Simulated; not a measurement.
# BiSb3O2: one candidate of a structure search, part 2 of 3

Where does this trial cell of BiSb3O2 go when cell and atoms are let free?

DFT PBE, scalar-relativistic, plane waves, PAW.

## (4) Another rough relaxation

The end of the coarse run is made exact in the group found at a tolerance of 0.06 Å and reduced to its primitive cell.

File input.yaml:

```yaml
crystal:
  lattice:
    - [5.5873441997, 0.0, 0.0]
    - [0.0, 5.5873441997, 0.0]
    - [0.0, 0.0, 6.2724101748]
  atoms:
    - { symbol: Sb, position: [0.0, 0.5, 0.5] }
    - { symbol: Sb, position: [0.5, 0.0, 0.5] }
    - { symbol: Sb, position: [0.5, 0.5, 0.5] }
    - { symbol: Bi, position: [0.0, 0.0, 0.0] }
    - { symbol: O, position: [0.0, 0.0, 0.6583047179] }
    - { symbol: O, position: [0.0, 0.0, 0.3416952821] }
basis:
  ecutwfc: 420
kpoints:
  mp_grid: { grid: [4, 4, 4] }
hamiltonian:
  xc: pbe
scf:
  occupations: { method: gaussian, width: 0.1 }
  lower_state_search: "off"
output:
  forces: true
  stress: true
  eigenvalues: true
relax:
  adjacent_minimum: "off"
  f_tol: 0.04
  max_steps: 70
  cell: { stress_tol: 0.4 }
```

Command:

```console
$ dft run input.yaml --threads 1 --pin off --max-ram 2560MiB --backend cpu --events-out ev --progress --plain --runs-dir out
```

Standard output:

```text
Warning: RAYON_NUM_THREADS=1 ignored (pool sized by the plan → 1); use --threads N
Engine: dft, x86_64-unknown-linux-gnu
Pseudopotentials: kind: paw
Pseudopotential: Sb, paw, valence charge 15, recommended cutoff 420 eV (normal), Sb.paw
Pseudopotential: Bi, paw, valence charge 15, recommended cutoff 420 eV (normal), Bi.paw
Pseudopotential: O, paw, valence charge 6, recommended cutoff 420 eV (normal), O.paw
Functional definition: PBE
  parameter kappa = 0.804
  parameter beta = 0.06672455060314922
  exchange = pbe_x(kappa = kappa, mu = beta*pi^2/3)
  correlation = pbe_c(beta = beta)
Crystal: 6 atoms, lattice volume = 195.815 Å³
Basis set: ecut = 420 eV, 3825 PW (Γ), exchange–correlation on 80×80×90 points (8 copies of the dense FFT grid, shifted against one another)
Bands: 44, of which v1, the nominal top of the filled ones, is band 36 counted from 1 (35 counted from 0)
Symmetry: 16 space group operations
Space group: P4/mmm (ITA 123), of the structure as read, at distance tolerance 5.8e-5 Å
k-points: 18 of 64
Non-local potential: Sb, projectors of the file, l = 0: 2, l = 1: 2, l = 2: 2, l = 3: 2
Non-local potential: Bi, projectors of the file, l = 0: 2, l = 1: 2, l = 2: 2, l = 3: 2
Non-local potential: O, projectors of the file, l = 0: 2, l = 1: 2, l = 2: 1
PAW form: soft (Blöchl's): semilocal exchange-correlation on the pseudo side does not see the compensation charge
PAW one-centre angular grid: Sb, 590 points (default); XC on 64 Gauss nodes
PAW one-centre angular grid: Bi, 590 points (default); XC on 64 Gauss nodes
PAW one-centre angular grid: O, 110 points (default); XC on 64 Gauss nodes
Initial density: superposition of atomic densities (neutral atoms: chi_scale 0, normalization atom), corrected by the library's trained network
Initial wavefunctions: pseudopotential atomic-orbital guess
Functional: x = pbe(κ = 0.804, μ = 0.2195149727645171), c = pbe(β = 0.06672455060314922)
SCF iter   1: F=—  HF=-32976.288112 eV  |F-HF|=—  |Δ(HF+E_count)|=         —  Δρ=7.02e-3  dr2=2.48e-1  ethr=1.77e-3  ⟨swp⟩=7.5  Hψ=3373  notcnv=0
preconditioner: auto → LDOS  [metal: Δε(μ)=0.021 eV  Ē_g=6.774 eV  σ=0.100 eV  W_gap=0.12  n_scr=40 (ndim 8)  ℏωp=14.0 eV  f_vac=0.187  D(μ)=6.49/eV (n_scr^D=40)  β→1.0]
SCF iter   2: F=—  HF=-32976.257207 eV  |F-HF|=—  |Δ(HF+E_count)|=   3.09e-2  Δρ=2.76e-3  dr2=3.00e-2  ethr=3.45e-4  ⟨swp⟩=2.0  Hψ=1094  notcnv=0  defer=37
SCF iter   3: F=—  HF=-32976.257376 eV  |F-HF|=—  |Δ(HF+E_count)|=   1.70e-4  Δρ=1.36e-3  dr2=6.74e-3  ethr=4.17e-5  ⟨swp⟩=2.1  Hψ=1022  notcnv=0  defer=37
SCF iter   4: F=—  HF=-32976.257462 eV  |F-HF|=—  |Δ(HF+E_count)|=   8.60e-5  Δρ=3.79e-4  dr2=3.30e-4  ethr=9.37e-6  ⟨swp⟩=2.1  Hψ=1014  notcnv=0  defer=37
SCF iter   5: F=—  HF=-32976.257483 eV  |F-HF|=—  |Δ(HF+E_count)|=   2.12e-5  Δρ=9.95e-5  dr2=2.23e-5  ethr=4.58e-7  ⟨swp⟩=2.0  Hψ=1407  notcnv=0  defer=37
SCF iter   6: F=—  HF=-32976.257542 eV  |F-HF|=—  |Δ(HF+E_count)|=   5.91e-5  Δρ=2.72e-5  dr2=1.93e-6  ethr=3.09e-8  ⟨swp⟩=2.0  Hψ=1397  notcnv=0  defer=37
SCF iter   7: F=—  HF=-32976.257543 eV  |F-HF|=—  |Δ(HF+E_count)|=   3.83e-7  Δρ=8.61e-6  dr2=2.69e-7  ethr=2.69e-9  ⟨swp⟩=2.0  Hψ=1407  notcnv=0  defer=37
SCF iter   8: F=-32976.257543 eV  HF=-32976.257543 eV  |F-HF|=2.65e-9  |Δ(HF+E_count)|=   3.31e-8  Δρ=3.37e-6  dr2=2.12e-8  ethr=1.39e-10  ⟨swp⟩=11.5  Hψ=3533  notcnv=0
SCF 1 converged in 8 iterations: F = -32976.257543 eV  dr2 = 2.12e-8
relax step   1: F+E_penalty+E_count = -32976.25754287 eV  Δ(F+E_penalty+E_count) = +0.000e0 eV  max|allowed force component| = 1.132e0 eV/Å  Δτ_max = 0.0000 Å  P = +0.828 GPa  Ω = 195.815 Å³  (8 SCF iters, dr2 threshold 1.00e-7 eV, accepted)
Crystal: 6 atoms, lattice volume = 200.096 Å³
Basis set: ecut = 420 eV, 3921 PW (Γ), exchange–correlation on 80×80×90 points (8 copies of the dense FFT grid, shifted against one another)
Initial density: handed on by an earlier stage of this run
Initial wavefunctions: those handed on with the density
iter 1 solved again at ethr=3.63e-4 eV; its pass at ethr=3.10e-3 eV (dr2=2.62e-1 eV) is discarded
SCF iter   1: F=—  HF=-32976.406367 eV  |F-HF|=—  |Δ(HF+E_count)|=         —  Δρ=8.90e-3  dr2=2.62e-1  ethr=3.63e-4  ⟨swp⟩=1.1  Hψ=4100  notcnv=0
preconditioner: auto → LDOS  [metal: Δε(μ)=0.074 eV  Ē_g=6.732 eV  σ=0.100 eV  W_gap=0.37  n_scr=40 (ndim 8)  ℏωp=13.9 eV  f_vac=0.181  D(μ)=5.37/eV (n_scr^D=28)  β→1.0]
SCF iter   2: F=—  HF=-32976.375394 eV  |F-HF|=—  |Δ(HF+E_count)|=   3.10e-2  Δρ=6.60e-3  dr2=5.77e-2  ethr=3.63e-4  ⟨swp⟩=2.0  Hψ=1089  notcnv=0
SCF iter   3: F=—  HF=-32976.368721 eV  |F-HF|=—  |Δ(HF+E_count)|=   6.67e-3  Δρ=1.05e-3  dr2=5.63e-3  ethr=8.01e-5  ⟨swp⟩=2.0  Hψ=1098  notcnv=0
SCF iter   4: F=—  HF=-32976.368272 eV  |F-HF|=—  |Δ(HF+E_count)|=   4.49e-4  Δρ=5.15e-4  dr2=3.61e-4  ethr=7.82e-6  ⟨swp⟩=2.0  Hψ=813  notcnv=0
SCF iter   5: F=—  HF=-32976.368087 eV  |F-HF|=—  |Δ(HF+E_count)|=   1.86e-4  Δρ=1.79e-4  dr2=5.54e-5  ethr=5.02e-7  ⟨swp⟩=2.0  Hψ=948  notcnv=0
SCF iter   6: F=—  HF=-32976.368083 eV  |F-HF|=—  |Δ(HF+E_count)|=   3.53e-6  Δρ=1.34e-5  dr2=6.63e-7  ethr=7.69e-8  ⟨swp⟩=2.0  Hψ=863  notcnv=0
SCF iter   7: F=-32976.368084 eV  HF=-32976.368084 eV  |F-HF|=3.03e-8  |Δ(HF+E_count)|=   4.08e-7  Δρ=5.67e-6  dr2=6.78e-8  ethr=8.33e-10  ⟨swp⟩=10.2  Hψ=3388  notcnv=0
SCF 2 converged in 7 iterations: F = -32976.368084 eV  dr2 = 6.78e-8
relax step   2: F+E_penalty+E_count = -32976.36808356 eV  Δ(F+E_penalty+E_count) = -1.105e-1 eV  max|allowed force component| = 5.553e-1 eV/Å  Δτ_max = 0.0444 Å  P = +0.256 GPa  Ω = 200.096 Å³  energy of the carried Pulay correction = -3.887e-3 eV  (7 SCF iters, dr2 threshold 6.00e-7 eV, accepted)
Crystal: 6 atoms, lattice volume = 201.909 Å³
Basis set: ecut = 420 eV, 3977 PW (Γ), exchange–correlation on 80×80×90 points (8 copies of the dense FFT grid, shifted against one another)
iter 1 solved again at ethr=1.10e-4 eV; its pass at ethr=3.10e-3 eV (dr2=7.90e-2 eV) is discarded
SCF iter   1: F=—  HF=-32976.411720 eV  |F-HF|=—  |Δ(HF+E_count)|=         —  Δρ=4.63e-3  dr2=7.99e-2  ethr=1.10e-4  ⟨swp⟩=1.0  Hψ=4074  notcnv=0
preconditioner: auto → LDOS  [metal: Δε(μ)=0.059 eV  Ē_g=6.702 eV  σ=0.100 eV  W_gap=0.31  n_scr=40 (ndim 8)  ℏωp=13.8 eV  f_vac=0.189  D(μ)=6.25/eV (n_scr^D=40)  β→1.0]
SCF iter   2: F=—  HF=-32976.400692 eV  |F-HF|=—  |Δ(HF+E_count)|=   1.10e-2  Δρ=2.01e-3  dr2=4.48e-3  ethr=1.10e-4  ⟨swp⟩=2.0  Hψ=943  notcnv=0
SCF iter   3: F=—  HF=-32976.399837 eV  |F-HF|=—  |Δ(HF+E_count)|=   8.55e-4  Δρ=6.38e-4  dr2=1.52e-3  ethr=6.22e-6  ⟨swp⟩=2.0  Hψ=1073  notcnv=0
SCF iter   4: F=—  HF=-32976.399648 eV  |F-HF|=—  |Δ(HF+E_count)|=   1.89e-4  Δρ=9.97e-5  dr2=4.48e-5  ethr=2.11e-6  ⟨swp⟩=2.0  Hψ=921  notcnv=0
SCF iter   5: F=—  HF=-32976.399532 eV  |F-HF|=—  |Δ(HF+E_count)|=   1.16e-4  Δρ=3.37e-5  dr2=3.12e-6  ethr=6.22e-8  ⟨swp⟩=2.0  Hψ=1073  notcnv=0
SCF iter   6: F=-32976.399533 eV  HF=-32976.399533 eV  |F-HF|=2.28e-8  |Δ(HF+E_count)|=   6.89e-7  Δρ=7.74e-6  dr2=1.74e-7  ethr=8.33e-10  ⟨swp⟩=8.2  Hψ=3520  notcnv=0
SCF 3 converged in 6 iterations: F = -32976.399533 eV  dr2 = 1.74e-7
relax step   3: F+E_penalty+E_count = -32976.39953298 eV  Δ(F+E_penalty+E_count) = -3.145e-2 eV  max|allowed force component| = 8.166e-3 eV/Å  Δτ_max = 0.0423 Å  P = +0.256 GPa  Ω = 201.909 Å³  energy of the carried Pulay correction = -5.507e-3 eV  (6 SCF iters, dr2 threshold 6.00e-7 eV, accepted)
Initial wavefunctions: pseudopotential atomic-orbital guess (no wavefunctions were taken with the density)
iter 1 solved again at ethr=6.13e-7 eV; its pass at ethr=3.10e-3 eV (dr2=4.41e-4 eV) is discarded
SCF iter   1: F=—  HF=-32976.405648 eV  |F-HF|=—  |Δ(HF+E_count)|=         —  Δρ=2.31e-4  dr2=1.79e-5  ethr=6.13e-7  ⟨swp⟩=3.1  Hψ=5176  notcnv=0
preconditioner: auto → LDOS  [metal: Δε(μ)=0.016 eV  Ē_g=6.673 eV  σ=0.100 eV  W_gap=0.09  n_scr=40 (ndim 8)  ℏωp=13.8 eV  f_vac=0.192  D(μ)=7.10/eV (n_scr^D=64)  β→1.0]
SCF iter   2: F=—  HF=-32976.406922 eV  |F-HF|=—  |Δ(HF+E_count)|=   1.27e-3  Δρ=5.52e-5  dr2=4.32e-6  ethr=2.48e-8  ⟨swp⟩=2.0  Hψ=1099  notcnv=0
SCF iter   3: F=—  HF=-32976.406867 eV  |F-HF|=—  |Δ(HF+E_count)|=   5.49e-5  Δρ=9.32e-6  dr2=1.89e-7  ethr=6.00e-9  ⟨swp⟩=2.0  Hψ=1057  notcnv=0
SCF iter   4: F=—  HF=-32976.406867 eV  |F-HF|=—  |Δ(HF+E_count)|=   3.91e-7  Δρ=4.59e-6  dr2=4.69e-8  ethr=2.62e-10  ⟨swp⟩=2.2  Hψ=1211  notcnv=0
SCF iter   5: F=-32976.406867 eV  HF=-32976.406867 eV  |F-HF|=2.18e-9  |Δ(HF+E_count)|=   5.53e-9  Δρ=9.32e-7  dr2=2.82e-9  ethr=5.33e-12  ⟨swp⟩=6.3  Hψ=3883  notcnv=0
SCF 4 converged in 5 iterations: F = -32976.406867 eV  dr2 = 2.82e-9
relax step   4: F+E_penalty+E_count = -32976.40686717 eV  Δ(F+E_penalty+E_count) = -7.334e-3 eV  max|allowed force component| = 9.023e-3 eV/Å  Δτ_max = 0.0000 Å  P = +0.306 GPa  Ω = 201.909 Å³  stress off target by 3.07e-1 GPa  SCF on the basis re-selected at this cell (its energy is not comparable with the rows above)  (5 SCF iters)
basis re-selected at this cell: Δ(F+E_penalty+E_count) = -7.334e-3 eV, ΔP = +0.050 GPa vs the last step (what re-selecting the basis moved, of the pressure what is left beyond the Pulay correction that the steps carried, after the strain that the cell walked since its last selection, with what the two solves' SCF thresholds leave and, on support functions, any second-order correction that the steps lacked; it is no measure of the basis error at this ecutwfc). This SCF's stress stands 3.07e-1 GPa from its target on what of the cell is left free (relax.cell.stress_tol is 4.00e-1 GPa) and its largest allowed force component is 9.02e-3 eV/Å (relax.f_tol is 4.00e-2 eV/Å): within both
SCF converged after 5 iterations
Free energy (F): -32976.406867 eV
Harris-Foulkes:  -32976.406867 eV  (|F-HF|=2.18e-9)
Internal energy: -32976.371348 eV  (E = F + TS)
E sigma→0 (E₀):  -32976.389108 eV
Entropy (-TS):   -0.035519 eV (-5.920 meV/atom)
Fermi energy:    5.289497 eV
--- Per-component energies (eV) ---
  E_band       = -928.975780
  E_kinetic    = 1259.418103
  E_local      = -9663.230024  (includes V_loc(G=0)·N_el)
  E_nonlocal   = 1744.823219
  E_hartree    = 4088.983850
  E_xc         = -707.762467
  E_vxc        = -612.227819  (∫ρ·V_xc dr)
  E_paw        = -24701.796882  (= ΣΔE_a)
  E_vpaw       = -1835.735106  (= ΣTr[D̂ρ^β])
  E_aug_tail   = 0.004022  (compensation charges beyond the density's cutoff)
  E_ewald      = -4996.811169
  E_smearing   = -0.035519  (= −TS)
  E_closure    = 0.000000  (closes the sum)
  Σ components = -32976.406867   (vs F -32976.406867, Δ=0.00e0)
--- Forces (eV/Å), atoms counted from 1 ---
  atom   1  Sb    -0.00000000     0.00000000     0.00000000
  atom   2  Sb    -0.00000000     0.00000000     0.00000000
  atom   3  Sb     0.00000000    -0.00000000     0.00000000
  atom   4  Bi    -0.00000000     0.00000000     0.00000000
  atom   5  O     -0.00000000    -0.00000000    -0.00902253
  atom   6  O      0.00000000     0.00000000     0.00902253
  max |Σ_I F_I| component: 1.73e-18 eV/Å
--- Stress (GPa, compression-positive) ---
        0.306571      -0.000000      -0.000000
       -0.000000       0.306571      -0.000000
       -0.000000      -0.000000       0.305385
  P = ⅓ Tr σ = 0.3062 GPa (3.062 kbar)
--- Band table (eV; the first three rows and the last of 18) ---
  k-point 0: bands = ["-24.3908", "-24.2562", "-24.2353", "-24.1607", "-24.0765", "-24.0765", "-24.0627", "-24.0627", "-24.0610", "-24.0594", "-23.9878", "-23.9124", "-23.9124", "-23.8552", "-23.8292", "-18.1600", "-18.1584", "-18.1581", "-17.9355", "-17.9355", "-12.4009", "-11.7579", "-6.3604", "-5.1159", "-3.0972", "-0.3673", "-0.0015", "-0.0015", "1.8869", "1.8869", "2.3167", "2.6745", "3.1223", "3.1223", "3.2352", "5.1997", "5.5405", "5.5405", "7.1946", "7.2782", "7.2782", "7.9603", "9.6584", "10.1544"]
  k-point 1: bands = ["-24.3908", "-24.2562", "-24.2353", "-24.1607", "-24.0765", "-24.0765", "-24.0627", "-24.0627", "-24.0610", "-24.0594", "-23.9878", "-23.9124", "-23.9124", "-23.8552", "-23.8292", "-18.1600", "-18.1581", "-18.1544", "-17.9355", "-17.9355", "-12.4531", "-11.7365", "-6.3528", "-4.8949", "-3.0946", "-0.4281", "0.0360", "0.0360", "1.0828", "1.9742", "1.9742", "2.4888", "2.8146", "2.8146", "4.7187", "5.0980", "5.7949", "5.7949", "7.1892", "7.2547", "7.2547", "8.5277", "9.6978", "10.6985"]
  k-point 2: bands = ["-24.3908", "-24.2562", "-24.2353", "-24.1607", "-24.0765", "-24.0765", "-24.0627", "-24.0627", "-24.0610", "-24.0594", "-23.9878", "-23.9124", "-23.9124", "-23.8552", "-23.8292", "-18.1600", "-18.1581", "-18.1503", "-17.9356", "-17.9356", "-12.5017", "-11.7182", "-6.3466", "-4.6389", "-3.0921", "-0.5715", "0.0752", "0.0752", "0.4469", "2.1834", "2.1834", "2.4055", "2.4148", "2.4148", "5.0045", "5.6179", "6.0221", "6.0221", "7.2257", "7.2257", "7.2407", "9.3540", "9.7398", "9.9519"]
  k-point 17: bands = ["-24.1840", "-24.1840", "-24.1706", "-24.1706", "-24.0916", "-24.0666", "-24.0632", "-24.0450", "-24.0310", "-24.0273", "-24.0209", "-24.0209", "-23.9587", "-23.9587", "-23.9565", "-18.1602", "-18.1575", "-18.1500", "-17.9357", "-17.9357", "-12.4831", "-11.7085", "-5.0411", "-4.5964", "-4.3588", "-4.3588", "-0.0205", "1.8048", "1.8048", "2.8039", "2.8039", "3.9041", "4.0307", "5.1709", "5.1709", "5.3021", "5.6390", "6.0253", "6.0253", "6.3646", "6.3646", "6.8815", "7.4106", "10.5940"]
--- Relaxed structure (3 steps of the walk, 3 accepted, 1 SCFs on fresh bases) ---
  F+E_penalty+E_count = -32976.40686717 eV   max|allowed force component| = 9.023e-3 eV/Å   (the final SCF, on the basis selected at the relaxed cell)
  cell:  # Å, volume = 201.9094 Å³
    - [5.573858793038627, 1.0076199265534315e-33, 1.505638970712024e-33]
    - [1.0076199265534315e-33, 5.573858793038627, -6.949102941747803e-35]
    - [2.1063063342277725e-33, -7.801134571213971e-35, 6.498969814305982]
  atoms:
    - { symbol: Sb, position: [3.152237446132306e-33, 0.5, 0.5] }
    - { symbol: Sb, position: [0.5, 3.593378677677078e-36, 0.5] }
    - { symbol: Sb, position: [0.5, 0.5, 0.5] }
    - { symbol: Bi, position: [-3.317695563169077e-33, -2.684514749833695e-36, 1.3177747429038154e-82] }
    - { symbol: O, position: [-3.714296851978364e-33, -1.0687566558899063e-36, 0.672115661979769] }
    - { symbol: O, position: [-3.158476067661699e-33, -1.068756655889905e-36, 0.32788433802023104] }
```

It took 35 s on 1 thread of Intel Xeon Platinum 8488C (Sapphire Rapids), shared host; peak memory 0.57 GiB.

The steps of the relaxation:

| step | energy from step 1 (eV/cell) | largest force component (eV/Å) | pressure (GPa) | volume (Å³) |
| --- | --- | --- | --- | --- |
| 1 | 0.0000 | 1.1316 | 0.83 | 195.81 |
| 2 | -0.1105 | 0.5553 | 0.26 | 200.10 |
| 3 | -0.1420 | 0.0082 | 0.26 | 201.91 |
| 4 | -0.1493 | 0.0090 | 0.31 | 201.91 |

Step 1 is the start. Step 4 repeats the geometry before it on a plane-wave basis chosen anew for that cell, so its energy need not be comparable with the rows above.

|  | before | after | change |
| --- | --- | --- | --- |
| a (Å) | 5.587 | 5.574 | -0.2 % |
| b (Å) | 5.587 | 5.574 | -0.2 % |
| c (Å) | 6.272 | 6.499 | +3.6 % |
| volume (Å³/atom) | 32.64 | 33.65 | +3.1 % |
| shortest distance (Å) | 1.986 | 2.131 | +7.3 % |
| space group (0.01 Å) | P4/mmm | P4/mmm | same |

Forces and stress were held to the start's 16 operations: a distortion of lower symmetry was not tested.

[end of part 2 of 3]
